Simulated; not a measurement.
# Na2C: one candidate of a structure search, part 2 of 3

Aim: relax a trial structure of Na2C and see where it ends.

DFT PBE, scalar-relativistic, plane waves, PAW.

## (4) A loose first relaxation

File input.yaml:

```yaml
crystal:
  lattice:
    - [3.51365501, 0.0, 0.0]
    - [-1.75682809, 3.04291498, 0.0]
    - [0.0, 0.0, 17.0]
  atoms:
    - { symbol: Na, position: [0.66666667, 0.33333333, 0.41844357] }
    - { symbol: Na, position: [0.33333333, 0.66666667, 0.58155643] }
    - { symbol: C, position: [0.0, 0.0, 0.5], spin: 1.0 }
  periodic: [true, true, false]
basis:
  ecutwfc: 420
kpoints:
  mp_grid: { grid: [6, 6, 1] }
hamiltonian:
  xc: pbe
scf:
  occupations: { method: gaussian, width: 0.1 }
  lower_state_search: "off"
output:
  forces: true
  stress: true
  eigenvalues: true
  populations: true
magnetization:
  spin_polarized: true
relax:
  adjacent_minimum: "off"
  f_tol: 0.04
  max_steps: 70
  cell: { stress_2d_tol: 0.16 }
```

Started as:

```bash
$ dft run input.yaml --threads 1 --pin off --max-ram 2048MiB --backend cpu --events-out ev --progress --plain --runs-dir out
```

What it wrote:

```text
Warning: crystal.periodic: the lattice vector that does not repeat stood 0.000° off the slab's normal, 17.000 Å along it as the deck builds it. The run solves the slab on a vector along the normal, 29.346 Å long, with every atom where it was (on the deck's vector they left 14.23 Å outside them, and the widest stretch free of ions among them is 1.39 Å). A fractional position that the run reports is one of the run's cell, which starts as this one, and not of the deck's: it goes into a deck with that cell's vectors. The slab on that cell runs as it stands in a deck that lists each atom with its symbol and moment, types crystal.periodic and leaves out crystal.checkpoint, crystal.saddle_side, crystal.structure_sha256, crystal.space_group, crystal.setting, crystal.reduce_to_primitive, crystal.supercell, crystal.defects and each atom's wyckoff. Where those keys changed the vectors of the plane, lay the indices of each lattice_plane and lattice_line anew on these rows. Along the normal they count this vector already. An outside_sphere can name other atoms there (type this run's as sites). In the order of the run's atom list the slab is: crystal.lattice: [[3.51365501, 0.0, 0.0], [-1.75682809, 3.04291498, 0.0], [0.0, -0.0, 29.34583724]]; position: [0.6666666699999999, 0.33333333, 0.24240373964535758]; position: [0.33333333, 0.66666667, 0.33689477758447484]; position: [0.0, 0.0, 0.2896492586149162];
Warning: the atoms were moved onto the symmetric positions of the space group found under crystal.symmetry.tolerance 1.0e-5 (fractional; no operation is sought that the atoms, as they stand in a round, miss by more than twice it, and no atom is moved by as much as it), and the run uses the moved positions. Before a round's move an operation carried an atom to 3.51e-8 Å from where it should land, the largest such distance. Atom 0 (counting from 0) moved farthest, by 2.03e-8 Å; the longest move in fractions of the cell, of whichever atom, is 4.7e-4 of the tolerance, in 1 round. To run the atoms as typed, lower crystal.symmetry.tolerance until the operations that they miss are no longer found, or set crystal.symmetry.detect: false (a key that needs symmetry detection or time reversal refuses this as the deck is read). The cell that the run holds for the slab and the positions used, fractions of it, in the order of the run's atom list, to be typed as slab_cell_height_set says: crystal.lattice: [[3.5136552878241716, 3.3774990742702414e-7, 0.0], [-1.7568279364120858, 3.042914570522303, 0.0], [0.0, 0.0, 29.34583724]]; position: [0.6666666666666666, 0.3333333333333333, 0.24240373964535758]; position: [0.33333333333333326, 0.6666666666666666, 0.33689477758447484]; position: [0.0, 0.0, 0.2896492586149162]; The lattice was moved too: crystal.lattice misses the space group found at crystal.symmetry.tolerance 1.0e-5 in a digit that the deck types, which is why this is a warning: making the lattice exact moves one of its numbers by a whole unit of that number's last typed decimal, or more. The operation that it misses by the most changes a squared length by the fraction 4.66e-7. The run uses the lattice that is a stretch of the typed one, with no rotation, onto the one that keeps every operation to a double's rounding (on a very oblique basis the stretch itself rounds by more); the deck's lattice vector that moved farthest moved by 4.37e-7 Å. To run the lattice as typed, set crystal.symmetry.tolerance under 8.16e-8, the least fraction by which an operation that the lattice misses changes a squared length (the same key also sets how far an atom may lie from its image, so lowering it can lose operations that the atoms keep only within it), or set crystal.symmetry.detect: false, as for the atoms. crystal.lattice made exact, in Å and degrees: [[3.5136552878241716, 3.3774990742702414e-7, 0.0], [-1.7568279364120858, 3.042914570522303, 0.0], [0.0, 0.0, 29.34583724]]. It is of the cell that the run set for the slab: pasted over the deck's crystal.lattice together with the atoms' positions on it (this notice's atoms.positions_frac where the atoms moved, else slab_cell_height_set's deck.positions_frac) it runs the same cell (given as lengths and angles, that cell in the form's own orientation, a rigid turn of the misfit's size from the one run here, for which a checkpoint.post_process_only pass over this run's state can be refused: where this run relaxes nothing, give such a pass this deck's own crystal.lattice, as typed; behind a relaxation, as crystal.lattice, the state's own cell, identity.cell in its checkpoint.json), and a matrix so pasted ends this notice, except on a very skew basis of the lattice, where the rounding of the pasted numbers themselves can read as a misfit: the cell is then moved again, and that move is told again. The lattice as run is in this notice's lattice.as_run_ang field (Run.prep()["deck_notices"] in Python, the deck_notice line of an events file, deck_notices of dft run --dry-run=json, or deck_notices in record.json in the deck's checkpoint.write directory).
Warning: RAYON_NUM_THREADS=1 ignored (pool sized by the plan → 1); use --threads N
crystal.periodic: the lattice vector that does not repeat stood 0.000° off the slab's normal, 17.000 Å along it as the deck builds it. The run solves the slab on a vector along the normal, 29.346 Å long, with every atom where it was (on the deck's vector they left 14.23 Å outside them, and the widest stretch free of ions among them is 1.39 Å). A fractional position that the run reports is one of the run's cell, which starts as this one, and not of the deck's: it goes into a deck with that cell's vectors. The slab on that cell runs as it stands in a deck that lists each atom with its symbol and moment, types crystal.periodic and leaves out crystal.checkpoint, crystal.saddle_side, crystal.structure_sha256, crystal.space_group, crystal.setting, crystal.reduce_to_primitive, crystal.supercell, crystal.defects and each atom's wyckoff. Where those keys changed the vectors of the plane, lay the indices of each lattice_plane and lattice_line anew on these rows. Along the normal they count this vector already. An outside_sphere can name other atoms there (type this run's as sites). In the order of the run's atom list the slab is: crystal.lattice: [[3.51365501, 0.0, 0.0], [-1.75682809, 3.04291498, 0.0], [0.0, -0.0, 29.34583724]]; position: [0.6666666699999999, 0.33333333, 0.24240373964535758]; position: [0.33333333, 0.66666667, 0.33689477758447484]; position: [0.0, 0.0, 0.2896492586149162];
Engine: dft, aarch64-unknown-linux-gnu
Pseudopotentials: kind: paw
Pseudopotential: Na, paw, valence charge 9, recommended cutoff 420 eV (normal), Na.paw
Pseudopotential: C, paw, valence charge 4, recommended cutoff 420 eV (normal), C.paw
Functional definition: PBE
  parameter kappa = 0.804
  parameter beta = 0.06672455060314922
  exchange = pbe_x(kappa = kappa, mu = beta*pi^2/3)
  correlation = pbe_c(beta = beta)
Crystal: 3 atoms, lattice volume = 313.758 Å³
Basis set: ecut = 420 eV, 6105 PW (Γ), exchange–correlation on 48×48×400 points (8 copies of the dense FFT grid, shifted against one another)
Bands: 16, of which v1, the nominal top of the filled ones, is band 11 counted from 1 (10 counted from 0)
Symmetry: 12 space group operations
Space group: P-3m1 (ITA 164), of the structure as read, at distance tolerance 6.8e-5 Å
Magnetic group: BNS 164.85 (UNI 1315), of the structure as read, at distance tolerance 6.8e-5 Å
k-points: 7 of 36
Non-local potential: Na, projectors of the file, l = 0: 3, l = 1: 2, l = 2: 1
Non-local potential: C, projectors of the file, l = 0: 2, l = 1: 2, l = 2: 1
PAW form: soft (Blöchl's): semilocal exchange-correlation on the pseudo side does not see the compensation charge
PAW one-centre angular grid: Na, 110 points (default); XC on 64 Gauss nodes
PAW one-centre angular grid: C, 110 points (default); XC on 64 Gauss nodes
Initial density: superposition of atomic densities (neutral atoms: chi_scale 0, normalization atom)
Starting moments: Σ|m| = 1 μB on 1 of 3 sites
Initial wavefunctions: pseudopotential atomic-orbital guess
Functional: x = pbe(κ = 0.804, μ = 0.2195149727645171), c = pbe(β = 0.06672455060314922)
SCF iter   1: F=—  HF=-3221.945372 eV  |F-HF|=—  |Δ(HF+E_count)|=         —  Δρ=2.25e-2 (↑2.25e-2 ↓7.48e-3)  dr2=8.99e0  dr2_m=2.01e-1  M=1.661 μB ∫|m|=1.663 μB  β_m=1.00  ethr=3.10e-3  ⟨swp⟩=8.8  Hψ=1617  notcnv=0
preconditioner: auto → LDOS  [metal: Δε(μ)=0.058 eV  Ē_g=9.384 eV  σ=0.100 eV  W_gap=0.32  n_scr=16 (ndim 8)  ℏωp=5.1 eV  f_vac=0.723  D(μ)=2.05/eV (n_scr^D=10)]
spin=Collinear: LDOS preconditioning applied to the charge; magnetization (m = ρ↑ − ρ↓) channel mixes plain (no charge-response kernel on spin).
SCF iter   2: F=—  HF=-3220.524965 eV  |F-HF|=—  |Δ(HF+E_count)|=    1.42e0  Δρ=1.66e-2 (↑1.66e-2 ↓7.30e-3)  dr2=5.61e0  dr2_m=6.95e-2  M=1.717 μB ∫|m|=1.730 μB  β_m=1.00  ethr=3.10e-3  ⟨swp⟩=2.4  Hψ=421  notcnv=0  defer=8
SCF iter   3: F=—  HF=-3222.144397 eV  |F-HF|=—  |Δ(HF+E_count)|=    1.62e0  Δρ=2.70e-2 (↑2.70e-2 ↓1.44e-2)  dr2=1.37e2  dr2_m=1.45e-1  M=1.101 μB ∫|m|=1.240 μB  β_m=0.30  ethr=3.10e-3  ⟨swp⟩=8.9  Hψ=1253  notcnv=0  defer=13
SCF iter   4: F=—  HF=-3219.627471 eV  |F-HF|=—  |Δ(HF+E_count)|=    2.52e0  Δρ=1.40e-2 (↑1.40e-2 ↓5.53e-3)  dr2=1.06e1  dr2_m=7.02e-2  M=0.875 μB ∫|m|=1.105 μB  β_m=0.30  ethr=3.10e-3  ⟨swp⟩=4.1  Hψ=601  notcnv=0  defer=7
SCF iter   5: F=—  HF=-3219.662275 eV  |F-HF|=—  |Δ(HF+E_count)|=   3.48e-2  Δρ=9.25e-3 (↑9.25e-3 ↓5.67e-3)  dr2=2.34e0  dr2_m=1.11e-2  M=1.288 μB ∫|m|=1.345 μB  β_m=1.00  ethr=3.10e-3  ⟨swp⟩=5.6  Hψ=666  notcnv=0  defer=8
SCF iter   6: F=—  HF=-3220.217779 eV  |F-HF|=—  |Δ(HF+E_count)|=   5.56e-1  Δρ=1.76e-2 (↑1.76e-2 ↓7.29e-3)  dr2=2.47e1  dr2_m=9.29e-2  M=0.689 μB ∫|m|=0.947 μB  β_m=0.30  ethr=3.10e-3  ⟨swp⟩=5.3  Hψ=661  notcnv=0  defer=9
SCF iter   7: F=—  HF=-3219.207011 eV  |F-HF|=—  |Δ(HF+E_count)|=    1.01e0  Δρ=4.19e-3 (↑4.19e-3 ↓1.87e-3)  dr2=4.19e-1  dr2_m=4.53e-3  M=1.135 μB ∫|m|=1.223 μB  β_m=1.00  ethr=3.10e-3  ⟨swp⟩=3.8  Hψ=503  notcnv=0  defer=7
SCF iter   8: F=—  HF=-3219.212218 eV  |F-HF|=—  |Δ(HF+E_count)|=   5.21e-3  Δρ=3.98e-3 (↑3.98e-3 ↓1.62e-3)  dr2=3.80e-1  dr2_m=1.43e-2  M=0.793 μB ∫|m|=1.109 μB  β_m=0.30  ethr=1.90e-3  ⟨swp⟩=2.3  Hψ=355  notcnv=0  defer=10
SCF iter   9: F=—  HF=-3219.202302 eV  |F-HF|=—  |Δ(HF+E_count)|=   9.92e-3  Δρ=1.06e-3 (↑8.96e-4 ↓1.06e-3)  dr2=3.99e-3  dr2_m=2.35e-3  M=0.887 μB ∫|m|=1.097 μB  β_m=1.00  ethr=1.73e-3  ⟨swp⟩=2.1  Hψ=298  notcnv=0  defer=8
SCF iter  10: F=—  HF=-3219.223038 eV  |F-HF|=—  |Δ(HF+E_count)|=   2.07e-2  Δρ=1.20e-3 (↑5.39e-4 ↓1.20e-3)  dr2=1.08e-2  dr2_m=1.54e-3  M=0.828 μB ∫|m|=1.018 μB  β_m=0.30  ethr=1.81e-5  ⟨swp⟩=4.1  Hψ=444  notcnv=0  defer=7
SCF iter  11: F=—  HF=-3219.221633 eV  |F-HF|=—  |Δ(HF+E_count)|=   1.41e-3  Δρ=9.28e-4 (↑9.28e-4 ↓8.62e-4)  dr2=3.90e-3  dr2_m=1.69e-3  M=0.797 μB ∫|m|=1.001 μB  β_m=0.30  ethr=1.81e-5  ⟨swp⟩=3.4  Hψ=363  notcnv=0  defer=7
Mixer restart at iter 11: flushing history
spin-set hold released at iteration 11 (site moments contracting): the magnetisation degrees of freedom join the quasi-Newton model from the next iteration; the mixer history was flushed
SCF iter  12: F=—  HF=-3219.223186 eV  |F-HF|=—  |Δ(HF+E_count)|=   1.55e-3  Δρ=8.77e-4 (↑7.07e-4 ↓8.77e-4)  dr2=2.89e-3  dr2_m=1.35e-3  M=0.792 μB ∫|m|=0.982 μB  β_m=0.65  ethr=1.77e-5  ⟨swp⟩=2.4  Hψ=319  notcnv=0  defer=5
SCF iter  13: F=—  HF=-3219.225983 eV  |F-HF|=—  |Δ(HF+E_count)|=   2.80e-3  Δρ=8.95e-4 (↑3.23e-4 ↓8.95e-4)  dr2=5.51e-3  dr2_m=8.56e-4  M=0.779 μB ∫|m|=0.937 μB  β_m=0.40  ethr=1.31e-5  ⟨swp⟩=3.4  Hψ=342  notcnv=0  defer=6
SCF iter  14: F=—  HF=-3219.227200 eV  |F-HF|=—  |Δ(HF+E_count)|=   1.22e-3  Δρ=6.70e-4 (↑2.23e-4 ↓6.70e-4)  dr2=4.27e-3  dr2_m=3.46e-4  M=0.776 μB ∫|m|=0.868 μB  β_m=0.84  ethr=1.31e-5  ⟨swp⟩=2.4  Hψ=364  notcnv=0  defer=7
SCF iter  15: F=—  HF=-3219.227295 eV  |F-HF|=—  |Δ(HF+E_count)|=   9.48e-5  Δρ=2.54e-4 (↑1.71e-4 ↓2.54e-4)  dr2=2.46e-4  dr2_m=9.40e-5  M=0.777 μB ∫|m|=0.783 μB  β_m=0.94  ethr=1.31e-5  ⟨swp⟩=2.4  Hψ=330  notcnv=0  defer=6
SCF iter  16: F=—  HF=-3219.228568 eV  |F-HF|=—  |Δ(HF+E_count)|=   1.27e-3  Δρ=1.41e-4 (↑7.82e-5 ↓1.41e-4)  dr2=1.57e-4  dr2_m=1.06e-5  M=0.777 μB ∫|m|=0.817 μB  β_m=0.87  ethr=1.12e-6  ⟨swp⟩=3.4  Hψ=461  notcnv=0  defer=6
SCF iter  17: F=—  HF=-3219.228587 eV  |F-HF|=—  |Δ(HF+E_count)|=   1.91e-5  Δρ=6.35e-5 (↑2.31e-5 ↓6.35e-5)  dr2=3.71e-5  dr2_m=1.79e-6  M=0.777 μB ∫|m|=0.813 μB  β_m=0.94  ethr=7.16e-7  ⟨swp⟩=1.7  Hψ=268  notcnv=0  defer=6
SCF iter  18: F=—  HF=-3219.228581 eV  |F-HF|=—  |Δ(HF+E_count)|=   5.34e-6  Δρ=2.08e-5 (↑7.79e-6 ↓2.08e-5)  dr2=4.77e-6  dr2_m=1.76e-7  M=0.777 μB ∫|m|=0.810 μB  β_m=0.87  ethr=1.69e-7  ⟨swp⟩=1.7  Hψ=249  notcnv=0  defer=6
SCF iter  19: F=—  HF=-3219.228582 eV  |F-HF|=—  |Δ(HF+E_count)|=   5.54e-7  Δρ=9.87e-6 (↑1.91e-6 ↓9.87e-6)  dr2=8.20e-7  dr2_m=5.52e-8  M=0.777 μB ∫|m|=0.809 μB  β_m=0.93  ethr=2.17e-8  ⟨swp⟩=1.7  Hψ=261  notcnv=0  defer=6
iter 20 did not close the SCF: its close was put off until two iterations running show no level that it waits for move by more than its bar (scf_convergence_deferred on its scf_iter line)
SCF iter  20: F=-3219.228582 eV  HF=-3219.228582 eV  |F-HF|=1.83e-8  |Δ(HF+E_count)|=   1.43e-7  Δρ=7.21e-7 (↑7.21e-7 ↓3.06e-7)  dr2=3.73e-9  dr2_m=3.58e-10  M=0.777 μB ∫|m|=0.809 μB  β_m=0.97  ethr=4.55e-10  ⟨swp⟩=8.6  Hψ=1361  notcnv=0
iter 21 did not close the SCF: its close was put off until two iterations running show no level that it waits for move by more than its bar (scf_convergence_deferred on its scf_iter line)
SCF iter  21: F=-3219.228582 eV  HF=-3219.228582 eV  |F-HF|=5.79e-9  |Δ(HF+E_count)|=   1.50e-8  Δρ=3.13e-7 (↑3.13e-7 ↓1.44e-7)  dr2=9.51e-10  dr2_m=7.40e-11  M=0.777 μB ∫|m|=0.809 μB  β_m=0.98  ethr=1.70e-11  ⟨swp⟩=1.6  Hψ=610  notcnv=0
SCF iter  22: F=-3219.228582 eV  HF=-3219.228582 eV  |F-HF|=1.42e-9  |Δ(HF+E_count)|=   5.02e-9  Δρ=8.51e-8 (↑5.42e-8 ↓8.51e-8)  dr2=1.43e-10  dr2_m=9.44e-12  M=0.777 μB ∫|m|=0.809 μB  ethr=4.32e-12  ⟨swp⟩=1.6  Hψ=605  notcnv=0
SCF 1 converged in 22 iterations: F = -3219.228582 eV  dr2 = 1.43e-10
relax step   1: F+E_penalty+E_count = -3219.22858199 eV  Δ(F+E_penalty+E_count) = +0.000e0 eV  max|allowed force component| = 1.346e-2 eV/Å  Δτ_max = 0.0000 Å  P = +1.595 N/m  Ω = 313.758 Å³  fix = [c, alpha, beta]  reactions: c +0.000 N/m  (22 SCF iters, dr2 threshold 1.00e-7 eV, accepted)
[... 16 lines left out ...]
relax step   2: F+E_penalty+E_count = -3219.26114024 eV  Δ(F+E_penalty+E_count) = -3.256e-2 eV  max|allowed force component| = 6.012e-3 eV/Å  Δτ_max = 0.0360 Å  P = +1.140 N/m  Ω = 325.678 Å³  energy of the carried Pulay correction = -1.145e-3 eV  fix = [c, alpha, beta]  reactions: c +0.000 N/m  (7 SCF iters, dr2 threshold 3.00e-7 eV, accepted)
[... 43 lines left out ...]
relax step   4: F+E_penalty+E_count = -3219.38069362 eV  Δ(F+E_penalty+E_count) = -3.099e-2 eV  max|allowed force component| = 1.907e-1 eV/Å  Δτ_max = 0.1946 Å  P = +1.409 N/m  Ω = 380.517 Å³  energy of the carried Pulay correction = -5.908e-3 eV  fix = [c, alpha, beta]  reactions: c +0.000 N/m  (16 SCF iters, dr2 threshold 3.00e-7 eV, accepted)
[... 29 lines left out ...]
relax step   6: F+E_penalty+E_count = -3219.41543604 eV  Δ(F+E_penalty+E_count) = -1.595e-3 eV  max|allowed force component| = 1.181e-2 eV/Å  Δτ_max = 0.0114 Å  P = -0.002 N/m  Ω = 409.238 Å³  energy of the carried Pulay correction = -8.117e-3 eV  fix = [c, alpha, beta]  reactions: c -0.000 N/m  (6 SCF iters, dr2 threshold 5.72e-8 eV, accepted)
[... 35 lines left out ...]
relax step   8: F+E_penalty+E_count = -3219.47031762 eV  Δ(F+E_penalty+E_count) = -8.787e-3 eV  max|allowed force component| = 7.705e-3 eV/Å  Δτ_max = 0.0309 Å  P = +0.093 N/m  Ω = 424.767 Å³  energy of the carried Pulay correction = -1.481e-3 eV  fix = [c, alpha, beta]  reactions: c +0.000 N/m  (7 SCF iters, dr2 threshold 3.00e-7 eV, accepted)
[... 19 lines left out ...]
relax step   9: F+E_penalty+E_count = -3219.47183247 eV  Δ(F+E_penalty+E_count) = -1.515e-3 eV  max|allowed force component| = 7.665e-3 eV/Å  Δτ_max = 0.0000 Å  P = +0.095 N/m  Ω = 424.767 Å³  fix = [c, alpha, beta]  reactions: c +0.000 N/m  stress off target by 9.53e-2 N/m on what of the cell is left free  SCF on the basis re-selected at this cell (its energy is not comparable with the rows above)  (12 SCF iters)
[... 1 line left out ...]
SCF converged after 12 iterations
an eigenvalue changed by more than its tolerance at an iteration that met the thresholds in force, so the SCF went on 2 times, its first undamped step at iteration 11: the last check found none over its tolerance
Magnetization: 1.9999 μB (11.9999 up, 10.0001 down)
Absolute magnetization: 2.0384 μB (∫|ρ↑−ρ↓|, with the PAW one-centre terms)
Spin contamination: 0.0389 ħ² per cell (⟨S²⟩ above its minimum at these occupations)
Per-site moments (μB) at R_I (Å): [(0.029306274376310674, 1.0569107876272203), (0.029306274376310684, 1.056910787627221), (1.398327999742166, 1.0569107876272203)]
Free energy (F): -3219.471832 eV
Harris-Foulkes:  -3219.471832 eV  (|F-HF|=5.05e-11)
Internal energy: -3219.466232 eV  (E = F + TS)
E sigma→0 (E₀):  -3219.469032 eV
Entropy (-TS):   -0.005600 eV (-1.867 meV/atom)
Fermi energy:    -2.313523 eV
--- Per-component energies (eV) ---
  E_band       = -562.261993
  E_kinetic    = 322.629635
  E_local      = -21589.342658  (includes V_loc(G=0)·N_el)
  E_nonlocal   = 258.322117
  E_hartree    = 10343.630084
  E_xc         = -123.604179
  E_vxc        = -156.410521  (∫ρ·V_xc dr)
  E_paw        = -624.283871  (= ΣΔE_a)
  E_vpaw       = -84.721148  (= ΣTr[D̂ρ^β])
  E_aug_tail   = -0.000035  (compensation charges beyond the density's cutoff)
  E_ewald      = 8193.182675
  E_smearing   = -0.005600  (= −TS)
  E_closure    = -0.000000  (closes the sum)
  Σ components = -3219.471832   (vs F -3219.471832, Δ=0.00e0)
--- Forces (eV/Å), atoms counted from 1 ---
  atom   1  Na     0.00000000    -0.00000000    -0.00766455
  atom   2  Na    -0.00000000     0.00000000     0.00766455
  atom   3  C      0.00000000     0.00000000     0.00000000
  max |Σ_I F_I| component: 9.25e-18 eV/Å
--- 2D stress c σ (N/m, compression-positive) ---
        0.095289      -0.000000      -0.000000
       -0.000000       0.095289      -0.000000
       -0.000000      -0.000000       0.000000
  P = ½ c Tr σ = 0.0953 N/m
--- Band table (eV; the first three rows and the last of 14) ---
  k-point 0 ↑: bands = ["-54.1209", "-54.1093", "-26.1144", "-26.0503", "-26.0311", "-26.0311", "-25.9975", "-25.9975", "-11.6151", "-4.1525", "-2.5309", "-2.5309", "-1.7287 (-1.7287°)", "-0.8456 (-0.8459°)", "0.1088", "0.3164"]
  k-point 1 ↑: bands = ["-54.1202", "-54.1099", "-26.1128", "-26.0624", "-26.0347", "-26.0254", "-25.9993", "-25.9957", "-11.5166", "-3.9679", "-3.1503", "-2.6092", "-1.2540 (-1.2540°)", "-0.6018 (-0.6020°)", "0.4707", "0.6226"]
  k-point 2 ↑: bands = ["-54.1182", "-54.1115", "-26.1082", "-26.0812", "-26.0410", "-26.0223", "-26.0013", "-25.9929", "-11.3062", "-3.9781", "-3.5474", "-2.7559", "-0.2496 (-0.2496°)", "0.0730 (0.0729°)", "1.4717", "1.5257"]
  k-point 6 ↓: bands = ["-54.0953", "-54.0953", "-26.0858", "-26.0858", "-26.0309", "-25.9852", "-25.9852", "-25.9699", "-8.9388", "-2.4033", "-2.4033", "-1.1510", "1.8093", "1.8093", "2.3855", "2.3855"]
  ° read free of the cell's end (the report's vacuum.weakly_bound_levels)
--- Relaxed structure (7 steps of the walk, 7 accepted, 2 SCFs on fresh bases) ---
  F+E_penalty+E_count = -3219.47183247 eV   max|allowed force component| = 7.665e-3 eV/Å   (the final SCF, on the basis selected at the relaxed cell)
  cell:  # Å, volume = 424.7668 Å³
    - [4.088242902738336, 3.9298210801887024e-7, 5.7448706668125114e-80]
    - [-2.0441217917016568, 3.540522014121779, -2.3351550547147793e-80]
    - [4.798081313988745e-79, 5.181529880213759e-80, 29.34583724]
  atoms:
    - { symbol: Na, position: [0.6666666666666666, 0.3333333333333333, 0.2556809608182214] }
    - { symbol: Na, position: [0.33333333333333337, 0.6666666666666666, 0.32361755641161105] }
    - { symbol: C, position: [-1.1132725823948896e-34, -2.4701568309929297e-34, 0.2896492586149162] }
--- Löwdin populations: 3 sites ---
  site symbol       q [e]    m [muB]
     0     Na      8.4131    -0.0333
     1     Na      8.4131    -0.0333
     2      C      5.0822     2.0400
  spilling = 0.004162 (of n_electrons = 22.000000)
```

It took 58 s on 1 thread of Arm Neoverse V2, shared host; peak memory 0.58 GiB.

The steps of the relaxation:

```
step  energy from step 1 (eV/cell)  largest force component (eV/Å)  area (Å²)
   1                        0.0000                          0.0135     10.692
   2                       -0.0326                          0.0060     11.098
   3                       -0.1211                          0.1034     12.179
   4                       -0.1521                          0.1907     12.967
   5                       -0.1853                          0.0102     14.111
   6                       -0.1869                          0.0118     13.945
   7                       -0.2329                          0.0126     13.945
   8                       -0.2417                          0.0077     14.475
   9                       -0.2432                          0.0077     14.475
```

Step 1 is the start. The plane-wave basis is chosen anew at steps 7, 9, where the geometry repeats and the energy can jump. The program itself set the box along c to 29.3 Å, to cut off the images.

```
                                                before           after
                                 a (Å)           3.514           4.088
                                 b (Å)           3.514           4.088
                                 γ (°)           120.0           120.0
                        area (Å²/atom)            3.56            4.82
thickness between outermost nuclei (Å)            2.77            1.99
                 shortest distance (Å)           2.457           2.562
                           layer group  p-3m1 (No. 72)  p-3m1 (No. 72)
```

Per atom:

```
atom  moment in the atom's sphere (μB)  Löwdin electrons
 Na1                              0.03              8.41
 Na2                              0.03              8.41
  C3                              1.40              5.08
```

(Continued in part 3 of 3.)
